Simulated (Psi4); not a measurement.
**U-wB97X-3c/vDZP (density fitting, core potential, ddPCM dichloromethane, dipole perturbation λ (added as +λ·μ, a field of −λ) (0.02, 0, 0) a.u.) run of H2Se (SMILES [H][Se][H])**

Aim: the energy in a field of H2Se. 

Program for the calculation: Psi4 1.11.

7 further runs of the same task are left out: 2 that didn't finish, 5 set aside as unsound or not needed.

## Step 1: The molecule

H2Se: 3 atoms, total charge 0, spin state singlet. SMILES: `[H][Se][H]`. The shape comes from GFN2-xTB, which is rough for such elements, and wasn't checked as a minimum.

Bond lengths: Se1–H2 1.436 Å, Se1–H3 1.439 Å. Angles: H2–Se1–H3 91.3°.

## Step 2: The energy in a field at U-wB97X-3c/vDZP (density fitting, core potential, ddPCM dichloromethane, dipole perturbation λ (added as +λ·μ, a field of −λ) (0.02, 0, 0) a.u.)

calc.in

```
memory 1600 mb

molecule molecule1 {
  0 1
  Se
  H 1 r2
  H 1 r3 2 a3

  r2 = 1.436442
  r3 = 1.43858
  a3 = 91.32998
  symmetry c1
  no_reorient
  no_com
}

set reference uks
set perturb_h true
set perturb_with dipole
set perturb_dipole [0.02, 0.0, 0.0]
set screening schwarz
set ddx true
set ddx_model pcm
set ddx_solvent dichloromethane
set ddx_radii_set uff

e_tot = energy("wb97x-3c")
```

The run is started by

```console
$ psi4 -i calc.in -o calc.out -n 1
```

calc.out:

```text
[...]
    !!!  WARNING: ECP capability is in beta. Please check occupations closely.  !!!
[...]
  Running in c1 symmetry.
[...]
  Nuclear repulsion =    4.625772242238946
[...]
  Multiplicity = 1
[...]
  Nalpha       = 4
  Nbeta        = 4
[...]
    Number of basis functions: 23
[...]
   @DF-UKS iter   1:   -10.55534551173208   -8.00856e-01   6.82143e-03 DIIS/ADIIS
[...]
   @DF-UKS iter   7:   -10.58276448552684   -5.20905e-09   3.60555e-07 DIIS
[...]
   @S^2 Observed:               -8.881784197E-15
[...]
    Orbital Energies [Eh]
    ---------------------
    Alpha Occupied:
       1A     -0.867815     2A     -0.522676     3A     -0.463021
       4A     -0.350220
    Alpha Virtual:
       5A      0.070730     6A      0.090508     7A      0.226848
       8A      0.238824     9A      0.256679    10A      0.348697
      11A      0.440601    12A      0.441215    13A      0.479040
      14A      0.487409    15A      0.773819    16A      0.969669
      17A      1.199131    18A      1.211576    19A      1.316181
      20A      1.362834    21A      1.781820    22A      2.027354
      23A      6.948162
[...]
  @DF-UKS Final Energy:   -10.58276448552684
   => Energetics <=
    Nuclear Repulsion Energy =              4.6257722422389458
    One-Electron Energy =                 -25.2482539318716448
    Two-Electron Energy =                  11.4237800074632041
    DFT Exchange-Correlation Energy =      -1.3778575322923499
    Empirical Dispersion Energy =          -0.0008846102239799
    VV10 Nonlocal Energy =                  0.0000000000000000
    DD Solvation Energy =                 -0.0053206608410194
    Total Energy =                        -10.5827644855268446
[...]
 Multipole Moments:
 ------------------------------------------------------------------------------------
     Multipole            Electronic (a.u.)      Nuclear  (a.u.)        Total (a.u.)
 ------------------------------------------------------------------------------------
 L = 1.  Multiply by 2.5417464519 to convert [e a0] to [Debye]
 Dipole X            :          1.6118131           -2.4503436           -0.8385305
 Dipole Y            :          2.1213309           -2.3904723           -0.2691414
 Dipole Z            :          0.0000022            0.0000000            0.0000022
 Magnitude           :                                                    0.8806648
[...]
```

Wall time 6.3 s (1 thread of Intel Xeon Platinum 8175M at 2.50GHz (Skylake/Cascade Lake), shared host); peak memory 0.28 GiB.

## Step 3: What came out

Level: U-wB97X-3c/vDZP (density fitting, core potential, ddPCM dichloromethane, dipole perturbation λ (added as +λ·μ, a field of −λ) (0.02, 0, 0) a.u.).

| quantity | value |
| --- | --- |
| total energy | -10.58276 Eh |
| dipole moment | 2.24 D |
| HOMO–LUMO gap | 11.45 eV |
| solvent term in the energy | -14.0 kJ/mol |
